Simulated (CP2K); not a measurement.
# A workflow on SiNH2ClF2 (SMILES N[Si](F)(F)Cl), part 2 of 2

CP2K 2026.2. The steps go on from the part before.

## (5) Energy and gradient at GFN1-xTB (run 4)

Input file qs.inp:

```
&FORCE_EVAL
  METHOD Quickstep
  &DFT
    &QS
      METHOD XTB
      EPS_DEFAULT 1.0E-10
      &XTB
        GFN_TYPE TBLITE
        &TBLITE
          METHOD GFN1
        &END TBLITE
        CHECK_ATOMIC_CHARGES F
      &END XTB
    &END QS
    &POISSON
      PERIODIC NONE
      POISSON_SOLVER ANALYTIC
    &END POISSON
    ! self-consistent field
    &SCF
      SCF_GUESS ATOMIC
      EPS_SCF 1.0E-06
      MAX_SCF 150
      ADDED_MOS 2
      &DIAGONALIZATION
        ALGORITHM STANDARD
      &END DIAGONALIZATION
      &MIXING
        METHOD DIRECT_P_MIXING
        ALPHA 0.4
      &END MIXING
      &SMEAR ON
        METHOD FERMI_DIRAC
        ELECTRONIC_TEMPERATURE [K] 300
      &END SMEAR
    &END SCF
    &PRINT
      &MOMENTS
        PERIODIC F
        REFERENCE COM
        MAX_MOMENT 1
      &END MOMENTS
      &MO ON
        ENERGIES T
        OCCUPATION_NUMBERS T
        NDIGITS 6
        &EACH
          QS_SCF 0
        &END EACH
        ADD_LAST NUMERIC
      &END MO
      &HIRSHFELD OFF
      &END HIRSHFELD
    &END PRINT
  &END DFT
  ! atoms, cell and kinds
  &SUBSYS
    &CELL
      ABC 16.1 15.8 15.8
      PERIODIC NONE
    &END CELL
    &COORD
      N      6.973280     9.005866     9.285900
      Si     8.871090     7.387824     7.662800
      F     10.081760     6.981494     8.614720
      F      8.147820     6.006494     7.337920
      Cl     9.605010     8.148514     5.977851
      H      6.018240     9.123666     8.995140
      H      7.293370     9.793506     9.822150
    &END COORD
  &END SUBSYS
  ! extra output
  &PRINT
    &FORCES ON
    &END FORCES
  &END PRINT
&END FORCE_EVAL

&GLOBAL
  PROJECT_NAME qs
  RUN_TYPE ENERGY_FORCE
  PRINT_LEVEL MEDIUM
&END GLOBAL
```

Command:

```sh
$ OMP_NUM_THREADS=1 cp2k.psmp -i qs.inp -o qs.out
```

What it wrote:

```text
CP2K| version string:                                       CP2K version 2026.2
[...]
 GLOBAL| Method name                                                        CP2K
[...]
 GLOBAL| Run type                                                   ENERGY_FORCE
[...]
                             - Atoms:                                          7
[...]
                             - Spherical basis functions:                     34
[...]
 Number of electrons:                                                         32
[...]
  *** SCF run converged in    60 steps ***
[...]
  Fermi energy:                                                -0.34832680199498
[...]
 TB_DIPOLE| Moment [Debye]          0.56889738       1.30237103      -1.86725673
 TB_DIPOLE| Derivative [a.u.]       0.00000000       0.00000000       0.00000000
[...]
 ENERGY| Total FORCE_EVAL ( QS ) energy [hartree]            -20.770166686266347
 FORCES| Atomic forces [hartree/bohr]
 FORCES|   Atom     x               y               z               |f|
 FORCES|      1  2.03740363E-02 -4.02413966E-02  1.04689063E-03   4.51172621E-02
 FORCES|      2 -1.88718889E-02  1.24037159E-02  1.87861864E-02   2.93755198E-02
 FORCES|      3 -6.45118272E-03  4.74616658E-03  2.40390805E-03   8.36197522E-03
 FORCES|      4 -3.44841143E-03  6.16250497E-03  4.18233520E-03   8.20730995E-03
 FORCES|      5 -4.53120585E-04  6.15725449E-03 -4.12661457E-03   7.42603858E-03
 FORCES|      6  1.03511570E-03  3.59114627E-03 -1.33521219E-02   1.38653148E-02
 FORCES|      7  7.81545165E-03  7.18060837E-03 -8.94058388E-03   1.38771921E-02
 FORCES| Sum    -3.98986399E-17 -5.55111512E-17  1.63064007E-16
 FORCES| Total atomic force                                       1.76814195E-16
[...]
```

Run time: 0.9 s. Hardware: 1 thread of AMD EPYC 9R45 (Zen 5), shared host; peak memory 0.19 GiB.

## (6) Energy and forces at GFN1-xTB (run 5)

Input file mol.inp:

```
&global
  project_name mol
  run_type ENERGY_FORCE
  print_level MEDIUM
&end global

&force_eval
  method QS
  &dft
    ! Quickstep
    &qs
      method XTB
      eps_default 1.0E-10
      &xtb
        gfn_type TBLITE
        &tblite
          method GFN1
        &end tblite
        check_atomic_charges F
      &end xtb
    &end qs
    &poisson
      periodic NONE
      poisson_solver ANALYTIC
    &end poisson
    &scf
      scf_guess ATOMIC
      eps_scf 1.0E-06
      max_scf 150
      added_mos 2
      &diagonalization
        algorithm STANDARD
      &end diagonalization
      &mixing
        method DIRECT_P_MIXING
        alpha 0.4
      &end mixing
      &smear ON
        method FERMI_DIRAC
        electronic_temperature [K] 300
      &end smear
    &end scf
    &print
      &moments
        periodic F
        reference COM
        max_moment 1
      &end moments
      &mo ON
        energies T
        occupation_numbers T
        ndigits 6
        &each
          qs_scf 0
        &end each
        add_last NUMERIC
      &end mo
      &hirshfeld OFF
      &end hirshfeld
    &end print
  &end dft
  &subsys
    &cell
      abc 16.3 16 16.1
      periodic NONE
    &end cell
    &coord
      N      6.937718     9.221444     9.551840
      Si     9.106652     7.372246     7.696861
      F     10.317322     6.965915     8.648780
      F      8.383382     5.990916     7.371981
      Cl     9.840572     8.132936     6.011911
      H      5.982678     9.339244     9.261080
      H      7.257808    10.009084    10.088090
    &end coord
  &end subsys
  ! extra output
  &print
    &forces ON
    &end forces
  &end print
&end force_eval
```

Command:

```sh
$ OMP_NUM_THREADS=1 cp2k.psmp -i mol.inp > mol.out 2>&1
```

What it wrote:

```text
CP2K| version string:                                       CP2K version 2026.2
[...]
 GLOBAL| Method name                                                        CP2K
[...]
 GLOBAL| Run type                                                   ENERGY_FORCE
[...]
                             - Atoms:                                          7
[...]
                             - Spherical basis functions:                     34
[...]
 Number of electrons:                                                         32
[...]
  *** SCF run converged in    29 steps ***
[...]
  Fermi energy:                                                -1.79031791993936
[...]
 TB_DIPOLE| Moment [Debye]        -31.40090548      34.64499916      20.71803263
 TB_DIPOLE| Derivative [a.u.]       0.00000000       0.00000000       0.00000000
[...]
 ENERGY| Total FORCE_EVAL ( QS ) energy [hartree]           -175.446462358576269
 FORCES| Atomic forces [hartree/bohr]
 FORCES|   Atom     x               y               z               |f|
 FORCES|      1  7.74523094E-01 -7.64026774E-01 -5.77450185E-01   1.23169463E+00
 FORCES|      2  1.49374043E+01 -5.08519386E+00 -1.86409522E+01   2.44227423E+01
 FORCES|      3 -1.20731326E+01  3.73222527E+00 -9.39501460E+00   1.57466293E+01
 FORCES|      4  7.32588979E+00  1.35116225E+01  3.41656334E+00   1.57450153E+01
 FORCES|      5 -1.10707393E+01 -1.13945238E+01  2.53605887E+01   2.99258400E+01
 FORCES|      6 -1.53341977E-01 -1.08881809E-01 -2.16172605E-01   2.86530287E-01
 FORCES|      7  2.59396670E-01  1.08778513E-01  5.24375003E-02   2.86127749E-01
 FORCES| Sum    -2.33146835E-15  7.84095011E-15 -1.94289029E-16
 FORCES| Total atomic force                                       8.18254188E-15
[...]
```

Run time: 0.86 s. Hardware: 1 thread of AMD EPYC 9R45 (Zen 5), shared host; peak memory 0.19 GiB.

## (7) Energy and forces at GFN1-xTB (run 6)

Input file calc.inp:

```
&GLOBAL
    PROJECT calc
    RUN_TYPE ENERGY_FORCE
    PRINT_LEVEL MEDIUM
&END

&FORCE_EVAL
    METHOD Quickstep
    &DFT
        CHARGE 0
        MULTIPLICITY 1
        &QS
            METHOD XTB
            EPS_DEFAULT 1.0E-10
            &XTB
                GFN_TYPE TBLITE
                &TBLITE
                    METHOD GFN1
                &END
                CHECK_ATOMIC_CHARGES F
            &END
        &END
        &POISSON
            PERIODIC NONE
            POISSON_SOLVER ANALYTIC
        &END
        ! SCF settings
        &SCF
            SCF_GUESS ATOMIC
            EPS_SCF 1.0E-06
            MAX_SCF 150
            ADDED_MOS 2
            &DIAGONALIZATION
                ALGORITHM STANDARD
            &END
            &MIXING
                METHOD DIRECT_P_MIXING
                ALPHA 0.4
            &END
            &SMEAR ON
                METHOD FERMI_DIRAC
                ELECTRONIC_TEMPERATURE [K] 300
            &END
        &END
        ! extra output
        &PRINT
            &MOMENTS
                PERIODIC F
                REFERENCE COM
                MAX_MOMENT 1
            &END
            &MO ON
                ENERGIES T
                OCCUPATION_NUMBERS T
                NDIGITS 6
                &EACH
                    QS_SCF 0
                &END
                ADD_LAST NUMERIC
            &END
            &HIRSHFELD OFF
            &END
        &END
    &END
    &SUBSYS
        ! box in angstrom
        &CELL
            ABC [angstrom] 16.9 16.5 16.5
            PERIODIC NONE
        &END
        &COORD
            N      6.966592     9.702601     9.983718
            Si     9.677778     7.391089     7.664982
            F     10.888448     6.984759     8.616902
            F      8.954508     6.009759     7.340102
            Cl    10.411697     8.151779     5.980032
            H      6.011552     9.820401     9.692958
            H      7.286682    10.490241    10.519969
        &END
    &END
    &PRINT
        &FORCES ON
        &END
    &END
&END
```

Command:

```sh
$ OMP_NUM_THREADS=1 cp2k.psmp -i calc.inp > calc.out 2>&1
```

What it wrote:

```text
CP2K| version string:                                       CP2K version 2026.2
 CP2K| Input file name                                                  calc.inp

[... 61 lines left out ...]
 xTB| tblite SCC mixer min weight:                                     1.000E+00
[... 1 line left out ...]
 xTB| tblite SCC mixer weight factor:                                  1.000E-02
[... 306 lines left out ...]
  Core Hamiltonian energy:                                     -8.02508143050322
[... 1 line left out ...]
  Electrostatic energy:                                      -166.05611851572601
[... 1 line left out ...]
  Non-self consistent dispersion energy:                       -0.00161212437588
[... 2 lines left out ...]
  Fermi energy:                                                -1.88988194851897
[... 1 line left out ...]
  Total energy:                                              -174.00216640956796
  Total energy (extrapolated to T->0):                       -174.00216621966479

 *******************************************************************************
 *   ___                                                                       *
 *  /   \                                                                      *
 * [ABORT]                                                                     *
 *  \___/     SCF run NOT converged. To continue the calculation regardless,   *
 *    |             please set the keyword IGNORE_CONVERGENCE_FAILURE.         *
 *  O/|                                                                        *
 * /| |                                                                        *
 * / \                                                            qs_scf.F:702 *
 *******************************************************************************

 ===== Routine Calling Stack =====

            4 scf_env_do_scf
            3 qs_energies
            2 qs_forces
            1 CP2K
```

It took 1 s on 1 thread of AMD EPYC 9R45 (Zen 5), shared host; peak memory 0.18 GiB.

No converged result was reached.

## (8) Results

What follows sums up all 2 parts.

| quantity | value |
| --- | --- |
| run 1, GFN1-xTB: total energy | -20.92389 Eh |
| run 1, GFN1-xTB: dipole moment (from atomic charges alone) | 2.83 D |
| run 1, GFN1-xTB: HOMO energy | -11.44 eV |
| run 1, GFN1-xTB: LUMO energy | -4.11 eV |
| run 1, GFN1-xTB: HOMO–LUMO gap | 7.33 eV |
| run 1, GFN1-xTB: largest force on an atom | 1.017 eV/Å |
| run 2, GFN1-xTB: total energy | -20.88184 Eh |
| run 2, GFN1-xTB: dipole moment (from atomic charges alone) | 2.22 D |
| run 2, GFN1-xTB: HOMO energy | -10.52 eV |
| run 2, GFN1-xTB: LUMO energy | -5.74 eV |
| run 2, GFN1-xTB: HOMO–LUMO gap | 4.78 eV |
| run 2, GFN1-xTB: largest force on an atom | 3.634 eV/Å |
| run 4, GFN1-xTB: total energy | -20.77017 Eh |
| run 4, GFN1-xTB: dipole moment (from atomic charges alone) | 2.35 D |
| run 4, GFN1-xTB: HOMO energy | -9.90 eV |
| run 4, GFN1-xTB: LUMO energy | -9.06 eV |
| run 4, GFN1-xTB: HOMO–LUMO gap | 0.84 eV |
| run 4, GFN1-xTB: largest force on an atom | 2.320 eV/Å |
| run 3, GFN1-xTB | no result (charge collapsed onto one atom) |
| run 5, GFN1-xTB | no result (charge collapsed onto one atom) |
| run 6, GFN1-xTB | no result (not converged) |

**Reading.** One bond (run 4, GFN1-xTB) is far stretched, which a spin-restricted single reference describes badly. The dipole (run 1, GFN1-xTB) comes from point charges on the atoms alone, without atomic dipoles, so it is partial. The dipole (run 2, GFN1-xTB) comes from point charges on the atoms alone, without atomic dipoles, so it is partial. The dipole (run 4, GFN1-xTB) comes from point charges on the atoms alone, without atomic dipoles, so it is partial. 1 of the 6 runs did not end normally. 2 of the 6 runs ended normally but are set aside, since settings or state are in doubt.
